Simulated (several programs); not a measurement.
**PdSSe (Janus 1T monolayer) from semi-empirical methods to plane-wave DFT**

PdSSe (Janus 1T monolayer), relaxed with r2SCAN in the unnamed code, was computed with several methods. The sheet's in-plane cell has a = 3.598 Å, b = 3.598 Å (γ = 120.0°), and its outermost atoms lie 2.58 Å apart along the normal. Pd has 3 S at 2.41 Å and 3 Se at 2.48 Å; S has 3 Pd at 2.41 Å; Se has 3 Pd at 2.48 Å. Spin-unpolarised throughout. Whether this structure exists isn't addressed.

```yaml
crystal:
  lattice:
    - [3.59821, 0.00000, 0.00000]
    - [-1.79911, 3.11614, 0.00000]
    - [0.00000, 0.00000, 29.92982]
  atoms:
    - { symbol: Pd, position: [0.00000, 0.00000, 0.30214] }
    - { symbol: S, position: [0.33333, 0.66667, 0.34316] }
    - { symbol: Se, position: [0.66667, 0.33333, 0.25681] }
```
Periodic in the plane only; c spans the vacuum.

Gaps and times are for a single point on this cell. Times are rough, from shared hosts (AMD EPYC; Arm Neoverse V1), and each method has its own mesh and cell size. PM6 (MOPAC), PM7 (MOPAC), GFN1-xTB (tblite), GFN2-xTB (tblite) treat a cluster of cells at its zone centre, which samples few k points: where these miss a band edge, the gap comes out too large for that reason alone. Gaps from k meshes are read at a limited set of points (mesh, symmetry points, PBE's band edges), so each method's own least gap may be somewhat smaller. xTB and the PM methods were fitted mostly to molecules, and can miss a solid's gap by electronvolts. Minimal bases can be far off for gaps. Times of the plane-wave ladder aren't listed, since it ran on unlike processors and cards. GLLB-SC's gap includes the derivative discontinuity. d marks a direct gap, i an indirect one (no mark: not told apart), a dash a value that wasn't computed or didn't pass its checks.

```csv
method,kind,gap (eV),atoms computed,processor time
GFN1-xTB (tblite),tight binding,1.11,cluster,–
GFN2-xTB (tblite),tight binding,0.61,cluster,–
PM7 (MOPAC),semi-empirical,2.81,cluster,–
PM6 (MOPAC),semi-empirical,4.36,cluster,–
light PBE (260 eV and a coarse mesh),light plane-wave,0.88 i,3,6.1 s
PBE/single zeta (GPAW),small basis,0.75 i,3,–
PBE,semilocal,0.91 i,3,–
LDA,semilocal,0.85 i,3,–
r2SCAN,semilocal,1.07 i,3,–
GLLB-SC (GPAW),model potential,1.30,3,–
PBE+SOC,semilocal,0.78 i,3,–
LC-ωPBE,hybrid,5.58 i,3,–
HSE06,hybrid,1.40 i,3,–
PBE0,hybrid,2.01 i,3,–
```

Against HSE06 (1.40 eV) and with closed or daggered gaps left aside, the nearest gap at the points sampled is that of GLLB-SC (GPAW) (-0.10 eV) and the farthest that of LC-ωPBE (+4.18 eV). HSE06 is only a yardstick of convenience, and nearness to it can be luck.

Only the rows marked +SOC include spin-orbit coupling.
